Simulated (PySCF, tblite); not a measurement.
# C2H7B2BrO: geometry, infrared bands and NMR shifts

Wanted: the infrared bands and NMR shifts of C2H7B2BrO (`CB(C)OBBr`), by calculation.

Computed with tblite 0.8.0 and PySCF 2.14.0, with density-fitted response routines of our own, on a single molecule in the gas phase. Atoms count from 0, in the outputs and in this text.

### 1 The molecule as given

13 atoms, charge 0, multiplicity 1; geometry from: force field or distance geometry start.

Bonds of the start (Å): C0–B1 1.57, B1–C2 1.58, B1–O3 1.45, O3–B4 1.48, B4–Br5 2.02, C0–H6 1.13, C0–H7 1.12, C0–H8 1.09, C2–H9 1.11, C2–H10 1.10, C2–H11 1.11, B4–H12 1.19.

### 2 Optimising the geometry with GFN2-xTB

The job: settings as JSON, then the geometry in Å.

```
{"job": {"kind": "relax", "xc": "GFN2-xTB", "basis": "xTB"}, "charge": 0, "multiplicity": 1}
C     -0.108300     1.461000     0.163600
B     -0.274200    -0.089500    -0.022800
C     -1.753700    -0.632400    -0.155700
O      0.772500    -0.954500    -0.525100
B      2.014000    -0.898000     0.276100
Br     3.620700    -0.474600    -0.872300
H     -1.105700     1.985500     0.179800
H      0.368300     1.731600     1.143300
H      0.476400     1.948800    -0.619700
H     -1.718400    -1.740600    -0.259700
H     -2.156800    -0.208200    -1.091800
H     -2.297800    -0.306600     0.752900
H      2.158600    -1.822000     1.013800
```

Launch:

```
OMP_NUM_THREADS=1 python probes_run.py task.json out
```

This one command runs all jobs of the session in turn.

What it wrote:

```text
step      E/eV     max force
  0    -504.30400    4.969
  1    -505.06743    3.438
  2    -505.64216    4.335
  3    -505.81433    2.113
  4    -505.88342    0.609
  5    -505.91432    0.430
  6    -505.94761    0.411
  7    -505.96021    0.347
  8    -505.97432    0.416
  9    -505.99011    0.388
 10    -506.01081    0.539
 11    -506.03068    0.521
 12    -506.04578    0.310
 13    -506.05486    0.289
 14    -506.06215    0.217
 15    -506.07085    0.339
 16    -506.08059    0.361
 17    -506.09016    0.314
 18    -506.10004    0.344
 19    -506.11251    0.355
 20    -506.12801    0.400
 21    -506.14509    0.405
 22    -506.16004    0.278
 23    -506.17061    0.266
 24    -506.17867    0.246
 25    -506.18522    0.258
 26    -506.18904    0.299
 27    -506.19450    0.258
 28    -506.19944    0.164
 29    -506.20342    0.138
 30    -506.20618    0.138
 31    -506.20878    0.158
 32    -506.21123    0.133
 33    -506.21338    0.087
 34    -506.21472    0.081
 35    -506.21581    0.140
 36    -506.21702    0.119
 37    -506.21836    0.099
 38    -506.21937    0.067
 39    -506.21980    0.052
 40    -506.22016    0.060
 41    -506.22069    0.066
 42    -506.22137    0.069
 43    -506.22206    0.062
 44    -506.22270    0.069
 45    -506.22339    0.076
 46    -506.22422    0.080
 47    -506.22509    0.083
 48    -506.22578    0.075
 49    -506.22627    0.056
 50    -506.22672    0.050
 51    -506.22721    0.047
 52    -506.22769    0.060
 53    -506.22814    0.059
 54    -506.22855    0.047
 55    -506.22890    0.044
 56    -506.22914    0.039
 57    -506.22934    0.035
 58    -506.22957    0.043
 59    -506.22990    0.047
 60    -506.23031    0.053
 61    -506.23065    0.043
 62    -506.23089    0.047
 63    -506.23112    0.050
 64    -506.23140    0.042
 65    -506.23174    0.053
 66    -506.23204    0.052
 67    -506.23224    0.042
 68    -506.23238    0.034
 69    -506.23247    0.019
 70    -506.23253    0.013
 71    -506.23255    0.010
 72    -506.23256    0.009
```

Hardware: 1 thread of Arm Neoverse N1, shared host.

The steps of the relaxation: (not every step is listed)

```
step  energy from step 0 (eV)  largest force (eV/Å)
   0                   0.0000                4.9692
   1                  -0.7634                3.4378
   2                  -1.3382                4.3352
   3                  -1.5103                2.1132
   4                  -1.5794                0.6089
   5                  -1.6103                0.4300
   6                  -1.6436                0.4107
   7                  -1.6562                0.3470
   8                  -1.6703                0.4163
  13                  -1.7509                0.2889
  18                  -1.7960                0.3443
  23                  -1.8666                0.2663
  28                  -1.8954                0.1640
  33                  -1.9094                0.0872
  38                  -1.9154                0.0667
  43                  -1.9181                0.0622
  48                  -1.9218                0.0751
  53                  -1.9241                0.0594
  58                  -1.9256                0.0426
  63                  -1.9271                0.0503
  67                  -1.9282                0.0417
  68                  -1.9284                0.0337
  69                  -1.9285                0.0186
  70                  -1.9285                0.0129
  71                  -1.9286                0.0102
  72                  -1.9286                0.0091
```

Close pairs (by a distance rule), those that changed most:

```
  bond  before (Å)  after (Å)  change (Å)
 O3–B4       1.479      1.289      -0.190
 B1–O3       1.448      1.321      -0.127
B4–Br5       2.020      1.905      -0.115
 C0–H6       1.127      1.086      -0.041
 C0–H7       1.123      1.088      -0.034
 C2–H9       1.114      1.087      -0.026
 C0–B1       1.570      1.593      +0.022
C2–H11       1.108      1.088      -0.020
```

The end geometry stands in the next job.

### 3 Harmonic vibrations with GFN2-xTB

The job: settings as JSON, then the geometry in Å.

```
{"job": {"kind": "ir", "xc": "GFN2-xTB", "basis": "xTB"}, "charge": 0, "multiplicity": 1}
C     -0.228247     1.679925     0.291479
B     -0.237973     0.103512     0.063460
C     -1.569385    -0.676693    -0.321898
O      0.892425    -0.566077     0.203076
B      2.019571    -1.191642     0.208486
Br     3.018563    -1.307997    -1.408927
H     -1.224329     2.110392     0.322267
H      0.283918     1.945176     1.214601
H      0.315298     2.171802    -0.514391
H     -1.410318    -1.738739    -0.492605
H     -2.014241    -0.256614    -1.221258
H     -2.313811    -0.574062     0.465014
H      2.464141    -1.698497     1.172969
```

What it wrote:

```text
mode    cm-1     km/mol
  1     -22.6      0.45
  2      56.2      1.49
  3      63.2      2.35
  4      78.7      2.72
  5     162.2      5.74
  6     243.9      0.42
  7     314.7      6.68
  8     380.6      6.38
  9     424.3      4.57
 10     624.4     17.91
 11     678.7     22.47
 12     712.4     81.41
 13     764.1      7.59
 14     855.3      2.31
 15     873.2      7.17
 16     909.9    124.92
 17    1058.5    205.96
 18    1117.0    151.44
 19    1199.7     30.46
 20    1381.2     44.55
 21    1385.7     27.26
 22    1485.1      2.99
 23    1485.8     24.48
 24    1488.3      1.69
 25    1491.0      9.23
 26    1560.4    728.73
 27    2578.5    111.10
 28    3011.6     18.55
 29    3023.7     26.97
 30    3027.1     17.91
 31    3035.6     27.47
 32    3040.2     16.72
 33    3059.4     29.97
```

Hardware: 1 thread of Arm Neoverse N1, shared host.

The strongest bands and the atoms that carry them (share of the mass-weighted mode):

```
cm⁻¹  km/mol                                 atoms
 712    81.4                     H12 60 %, B4 29 %
 910   124.9  B1 27 %, H8 14 %, H11 13 %, H10 13 %
1058   206.0                              H12 80 %
1117   151.4                      B1 69 %, C2 10 %
1200    30.5                      B1 51 %, B4 28 %
1381    44.5  H10 17 %, H11 17 %, H9 13 %, H8 13 %
1560   728.7             O3 56 %, B4 25 %, B1 15 %
2578   111.1                              H12 92 %
```

### 4 Nuclear shieldings: PBE0/pcSseg-1

Same as in step 3 but for these lines:

```diff
@@ -1,2 +1,2 @@
-{"job": {"kind": "ir", "xc": "GFN2-xTB", "basis": "xTB"}, "charge": 0, "multiplicity": 1}
+{"job": {"kind": "nmr", "xc": "PBE0", "basis": "pcSseg-1"}, "charge": 0, "multiplicity": 1}
 C     -0.228247     1.679925     0.291479
```

Method: GIAO PBE0/pcSseg-1 NMR shielding, non-relativistic, gas phase.

What it wrote:

```text
coarse grid: 50536 points
cycle   1  E = -2778.6976234057  dE = -5.642e-01  |g| = 9.587e-01  |ddm| = 3.085e+00
cycle   2  E = -2778.5888260171  dE =  1.088e-01  |g| = 1.083e+00  |ddm| = 9.980e-01
cycle   3  E = -2778.7858137248  dE = -1.970e-01  |g| = 2.819e-01  |ddm| = 7.543e-01
cycle   4  E = -2778.7990469319  dE = -1.323e-02  |g| = 6.232e-02  |ddm| = 1.810e-01
cycle   5  E = -2778.7998930768  dE = -8.461e-04  |g| = 1.496e-02  |ddm| = 5.130e-02
cycle   6  E = -2778.7999410527  dE = -4.798e-05  |g| = 2.945e-03  |ddm| = 1.183e-02
cycle   7  E = -2778.7999426861  dE = -1.633e-06  |g| = 8.128e-04  |ddm| = 3.228e-03
final grid: 106720 points
cycle   8  E = -2778.7999425635  dE =  4.087e-08  |g| = 1.023e-03  |ddm| = 2.209e-03
cycle   9  E = -2778.7999424313  dE =  1.322e-07  |g| = 1.289e-03  |ddm| = 2.216e-03
cycle  10  E = -2778.7999428312  dE = -3.999e-07  |g| = 7.538e-05  |ddm| = 1.196e-03
cycle  11  E = -2778.7999428323  dE = -1.082e-09  |g| = 2.267e-05  |ddm| = 5.921e-05
cycle  12  E = -2778.7999428324  dE = -8.731e-11  |g| = 3.456e-06  |ddm| = 1.452e-05
converged SCF energy = -2778.7999428324

GIAO shielding tensors (ppm)
atom      isotropic    diamagn.    paramagn.     s11        s22        s33       span
  0 C      179.443     253.602     -74.159    169.643    175.100    193.586     23.944
  1 B       49.781     192.248    -142.467    -14.112     62.566    100.888    115.000
  2 C      176.319     253.526     -77.207    161.835    171.636    195.486     33.650
  3 O       25.587     389.849    -364.262    -61.441     48.770     89.434    150.875
  4 B       65.946     194.099    -128.153     34.897     62.091    100.850     65.953
  5 Br    2283.383    3125.118    -841.735   1749.641   2391.818   2708.690    959.049
  6 H       31.068      30.994       0.074     27.020     29.818     36.368      9.348
  7 H       31.306      30.620       0.685     27.175     29.523     37.218     10.043
  8 H       31.130      30.647       0.484     27.224     29.623     36.544      9.320
  9 H       31.327      31.151       0.176     26.980     30.140     36.861      9.881
 10 H       30.875      30.650       0.225     27.842     28.863     35.921      8.079
 11 H       30.923      30.289       0.634     27.362     28.844     36.564      9.202
 12 H       25.815      28.531      -2.715     22.329     23.896     31.221      8.892
```

Run time: 32 s. Hardware: 1 thread of Arm Neoverse N1, shared host; peak memory 0.69 GiB.

The references, computed at this level on geometries of the same kind, shield at (ppm): 1H TMS 31.72, 13C TMS 186.9, 17O H2O 336.1, 11B BF3·OEt2 100.1, 79Br HBr 2622. Their shielding less the atom's gives the shift. The references are single molecules in the gas phase, so shifts against H2O, NH3, PH3, H3PO4 or CFCl3 are not on the usual liquid scales and can be off by tens of ppm. Atoms listed in one row are averaged.

```
                   atoms                              environment  σ (ppm)  δ (ppm)  δ scaled to CDCl3
                  C0, C2                methyl carbon bonded to B    177.9      9.0                6.9
                     H12      hydrogen on a boron bonded to Br, O    25.82     5.90                  –
H6, H7, H8, H9, H10, H11  hydrogen on a methyl carbon bonded to B    31.10     0.61               0.68
                      B1                   boron bonded to 2 C, O     49.8     50.3                  –
                      B4                 boron bonded to Br, O, H     65.9     34.1                  –
                      O3                     oxygen bonded to 2 B     25.6    310.5                  –
                     Br5                      bromine bonded to B     2283      339                  –
```

The scaled column applies a straight-line fit of computed shieldings to shifts measured in CDCl3, with any fitted terms for Cl, Br or S neighbours (root-mean-square error 0.16 ppm for H, 1.9 ppm for C).

Charges from the same density, by scheme (e):

```
 atoms  Mulliken    IAO  Hirshfeld  ESP fit
C0, C2     -0.52  -0.59      -0.20    -0.75
    B1      0.49   0.45       0.26     0.64
    O3     -0.33  -0.32      -0.16    -0.15
    B4      0.35   0.16       0.18     0.12
   Br5     -0.26  -0.06      -0.09    -0.14
```

Mayer bond orders: C0–B1 1.03, B1–C2 1.04, B1–O3 1.09, O3–B4 1.25, B4–Br5 1.09.

### 5 Outcome

| quantity | value |
| --- | --- |
| strongest single infrared mode (GFN2-xTB) | 1560 cm⁻¹, 729 km/mol |
| zero-point energy (GFN2-xTB) | 59.4 kcal/mol |
| 13C shifts against TMS (PBE0/pcSseg-1, means over atoms taken as alike) | 9.0 ppm |
| 1H shifts against TMS (PBE0/pcSseg-1, means over atoms taken as alike) | 5.90, 0.61 ppm |
| 11B shifts against BF3·OEt2 (PBE0/pcSseg-1) | 50.3, 34.1 ppm |
| 17O shifts against H2O (PBE0/pcSseg-1) | 310.5 ppm |
| 79Br shifts against HBr (PBE0/pcSseg-1) | 339 ppm |

Over 72 steps the energy fell by 1.929 eV; of the close pairs, O3–B4 changed most, 1.479 to 1.289 Å. The lowest mode is imaginary (23i cm⁻¹), so the xTB geometry is not a minimum. The strongest single mode, at 1560 cm⁻¹, moves mainly O3. Unscaled tight-binding wavenumbers are off by several per cent, some by more. Its intensities can rank the bands wrongly. At PBE0/pcSseg-1: The largest span, 959 ppm, is at Br5, where the paramagnetic term is -842 ppm. Spin-orbit coupling is left out, which matters for shieldings and couplings at and beside the heavy atoms.
